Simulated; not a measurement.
**GeSO (2H monolayer (Janus) type, one sheet): Wannier runs under varied settings**

Aim: run 2 Wannier inputs for GeSO (2H monolayer (Janus) type, one sheet) as typed, and read from each log whether it ends well.

Program: an electronic-structure code. Level of theory: plane waves, PAW; the settings change from run to run, as each input shows. These are calculated values, not measurements.

**1. Starting point**

Symmetry: P3m1, No. 156, trigonal system. Conventional cell: a = 3.088 Å, b = 3.088 Å, c = 29.014 Å, α = 90.00°, β = 90.00°, γ = 120.00°. Ge (site symmetry 3m) has 3 O at 2.07 Å and 3 S at 2.38 Å as nearest neighbours. O (site symmetry 3m) is surrounded by 3 Ge at 2.07 Å. S (site symmetry 3m) has 3 Ge at 2.38 Å as nearest neighbours.

Structure file:

```xyz
3
Lattice="3.0885 0.0000 0.0000 -1.5442 2.6747 0.0000 0.0000 0.0000 29.0143" Properties=species:S:1:pos:R:3 pbc="T T T"
Ge    0.0000    1.7831    9.1729
O     1.5442    0.8916   10.2253
S     1.5442    0.8916    7.6018
```

The cell was relaxed beforehand with r2SCAN; those runs aren't shown. The cell holds one sheet and vacuum, and is periodic in the plane alone; ε, where given, is a mean over the whole height of the cell, so ε₂ and ε₁ − 1 scale inversely with that height and aren't the sheet's own values.

**2. Input 1**

The input, input.yaml:

```yaml
crystal:
  lattice:
    - [3.0884570281, 0.0, 0.0]
    - [-1.544228514, 2.6746822449, 0.0]
    - [0.0, 0.0, 29.0143240024]
  atoms:
    - { symbol: Ge, position: [0.3333333333, 0.6666666667, 0.3161502469] }
    - { symbol: O, position: [0.6666666667, 0.3333333333, 0.3524215049] }
    - { symbol: S, position: [0.6666666667, 0.3333333333, 0.262003091] }
  periodic: [true, true, false]
kpoints:
  mp_grid: { grid: [9, 9, 1] }
  band_path:
    path:
      - [0, 0, 0]
      - [0.5, 0, 0]
      - [0.3333333333333, 0.3333333333333, 0]
      - [0, 0, 0]
    npoints: 10
hamiltonian:
  xc: pbe
scf:
  occupations: { method: fermi_dirac, width: 0.02 }
  n_extra_bands: 8
output:
  forces: false
  stress: false
  eigenvalues: true
  wannier:
    kmesh: [6, 6, 1]
    projections:
      - { species: O, l: s, shell: 2 }
      - { species: O, l: p, shell: 2 }
      - { species: S, l: s, shell: 3 }
      - { species: S, l: p, shell: 3 }
    minimise: true
    write_hr: true
    conv_tol: 1.0e-08
    max_iter: 1000
    disentanglement: { window: [-33.89, 13.71] }
  write_density: true
  write_potential: true
  elf: true
  volumetric_format: npy
```

Log, shortened:

```text
scf.n_extra_bands = 8 over 13 filled bands (N_el = 26.0): the run solves 21 bands
[...]
Pseudopotentials: kind: paw
Pseudopotential: Ge, paw, valence charge 14, recommended cutoff 420 eV (normal), Ge.paw
Pseudopotential: O, paw, valence charge 6, recommended cutoff 420 eV (normal), O.paw
Pseudopotential: S, paw, valence charge 6, recommended cutoff 420 eV (normal), S.paw
Functional definition: PBE
[...]
Crystal: 3 atoms, lattice volume = 239.677 Å³
Basis set: ecut = 420 eV, 4657 PW (Γ)
Bands: 21, of which v1, the nominal top of the filled ones, is band 13 counted from 1 (12 counted from 0)
Symmetry: 6 space group operations
Space group: P3m1 (ITA 156), of the structure as read, at distance tolerance 6.2e-5 Å
k-points: 12 of 81 (time reversal used)
[...]
SCF iter   1: F=—  HF=-5762.652345 eV  |F-HF|=—  |Δ(HF+E_count)|=         —  Δρ=7.29e-3  dr2=7.36e-1  ethr=1.77e-3  ⟨swp⟩=12.1  Hψ=2134  notcnv=0  defer=3
[...]
SCF iter  11: F=-5762.577163 eV  HF=-5762.577163 eV  |F-HF|=2.17e-8  |Δ(HF+E_count)|=   2.42e-8  Δρ=1.98e-6  dr2=2.79e-8  ethr=3.85e-10  ⟨swp⟩=15.8  Hψ=1083  notcnv=0
[...]
NSCF: frozen V_eff on 31 k-points, pencils in batches of 32, up to order 96
NSCF: frozen V_eff on 10 k-points, pencils in batches of 32, up to order 84
WARN: eigensolver did not converge in 8 slots of this pass, the one above among them; of largest residual over every band (k=9): 2 band(s) unlocked (lowest unlocked band 19, counted from 0; max residual 1.15e-2 eV among the unlocked bands, 1.15e-2 eV over every band); of lowest unlocked [...]
the Wannier pass solved 10 of the 36 points of its mesh, and has the states at the others by symmetry: states obtained by the crystal's operations at points that were solved too leave a residual of 6.52e-14 eV (read by the count's bands and the next), within 8.33e-6 eV
NSCF: frozen V_eff on 10 k-points, pencils in batches of 32, up to order 120
the Wannier pass solved 10 of the 36 points of its mesh, and has the states at the others by symmetry: states obtained by the crystal's operations at points that were solved too leave a residual of 7.81e-14 eV (read by the count's bands and the next), within 8.33e-6 eV
NSCF: frozen V_eff on 10 k-points
the Wannier pass solved 10 of the 36 points of its mesh, and has the states at the others by symmetry: states obtained by the crystal's operations at points that were solved too leave a residual of 2.11e-13 eV (read by the count's bands and the next), within 8.33e-6 eV
NSCF: frozen V_eff on 10 k-points
the Wannier pass solved 10 of the 36 points of its mesh, and has the states at the others by symmetry: states obtained by the crystal's operations at points that were solved too leave a residual of 2.23e-13 eV (read by the count's bands and the next), within 8.33e-6 eV
WARN: The output density's exchange-correlation potential varies sharply where the density is thin. Do not read a vacuum level from v_tot or v_xc, or from such a field of the output density. On a cell that repeats whose density bears no net charge and no dipole along the vacuum's axis use [...]
SCF converged after 11 iterations
Free energy (F): -5762.577163 eV
[...]
E sigma→0 (E₀):  -5762.576431 eV
Entropy (-TS):   -0.001464 eV (-0.488 meV/atom)
Fermi energy:    -5.618698 eV
[...]
--- Band table (eV; the first three rows and the last of 12) ---
[... band rows left out ...]
[...]
  ° read free of the cell's end (the report's vacuum.weakly_bound_levels)
Wannier search: line search 1 of at most 1000: gauge-dependent spread (as the search counts it) 2.2952938 Å², largest recent change 1.0e-1 Å² and fall left 1.4e-4 Å² against conv_tol 1.0e-8 Å², 0 stops escaped
```

It took 15 s on 1 × NVIDIA H100 80GB HBM3 with 2 threads of AMD EPYC 7R13 (Zen 3), shared host; peak host memory 1.2 GiB.

The run ended, but the log doubts its result. The cause: the eigensolver left some bands unconverged. The analysis is set aside.

**3. Input 2**

input.yaml: that of step 2 with these lines changed.

```diff
@@ -23,3 +23,3 @@
   occupations: { method: fermi_dirac, width: 0.02 }
-  n_extra_bands: 8
+  n_extra_bands: 6
 output:
@@ -29,3 +29,3 @@
   wannier:
-    kmesh: [6, 6, 1]
+    kmesh: [3, 3, 1]
     projections:
@@ -39,6 +39 @@
     max_iter: 1000
-    disentanglement: { window: [-33.89, 13.71] }
-  write_density: true
-  write_potential: true
-  elf: true
-  volumetric_format: npy
```

Log, shortened:

```text
scf.n_extra_bands = 6 over 13 filled bands (N_el = 26.0): the run solves 19 bands
[...]
[... 5 set-up lines as earlier in the session ...]
[...]
Crystal: 3 atoms, lattice volume = 239.677 Å³
Basis set: ecut = 420 eV, 4657 PW (Γ)
Bands: 19, of which v1, the nominal top of the filled ones, is band 13 counted from 1 (12 counted from 0)
[... 2 set-up lines as earlier in the session ...]
k-points: 12 of 81 (time reversal used)
[...]
SCF iter   1: F=—  HF=-5762.652402 eV  |F-HF|=—  |Δ(HF+E_count)|=         —  Δρ=7.29e-3  dr2=7.37e-1  ethr=1.77e-3  ⟨swp⟩=13.2  Hψ=2030  notcnv=0  defer=1
[...]
WARN: eigensolver did not converge in 6 slots of this pass, the one above among them; of largest residual over every band (k=3): 4 band(s) unlocked (lowest unlocked band 15, counted from 0; max residual 7.91e-1 eV among the unlocked bands, 7.91e-1 eV over every band); of lowest unlocked [...]
NSCF: frozen V_eff on 6 k-points
the Wannier pass solved 6 of the 9 points of its mesh, and has the states at the others by symmetry: states obtained by the crystal's operations at points that were solved too leave a residual of 1.12e-13 eV (read by the count's bands and the next), within 1.67e-5 eV
SCF converged after 11 iterations
Free energy (F): -5762.577163 eV
[...]
E sigma→0 (E₀):  -5762.576431 eV
Entropy (-TS):   -0.001464 eV (-0.488 meV/atom)
Fermi energy:    -5.618700 eV
[...]
--- Band table (eV; the first three rows and the last of 12) ---
  k-point 0: bands = ["-31.7739", "-31.7739", "-31.7095", "-31.6808", "-31.6808", "-25.8722", "-21.1499", "-13.7314", "-9.3660", "-9.3660", "-8.4887", "-6.3735", "-5.5638", "-5.5638", "-1.2121 (-1.2133°)", "-0.3826", "-0.0842", "-0.0842", "-0.0196"]
[...]
  ° read free of the cell's end (the report's vacuum.weakly_bound_levels)
Wannier search: line search 1 of at most 1000: gauge-dependent spread (as the search counts it) 2.5652078 Å², largest recent change 3.0e-1 Å² and fall left 2.8e-2 Å² against conv_tol 1.0e-8 Å², 0 stops escaped
```

Run time: 19 s. Hardware: 1 × NVIDIA H100 80GB HBM3 with 2 threads of AMD EPYC 7R13 (Zen 3), shared host; peak host memory 1.1 GiB.

The run ended, but the log doubts its result. The cause: the eigensolver left some bands unconverged. The analysis is set aside.

**4. Summary**

```tsv
input	settings	ended	fault	time
1	PBE, 8 functions, 6×6×1, window -33.89 to 13.71 eV	ended with warnings	the eigensolver left some bands unconverged	15 s
2	PBE, 8 functions, 3×3×1	ended with warnings	the eigensolver left some bands unconverged	19 s
```

2 ended with warnings. No run passed without a fault or warning, so no result is quoted.
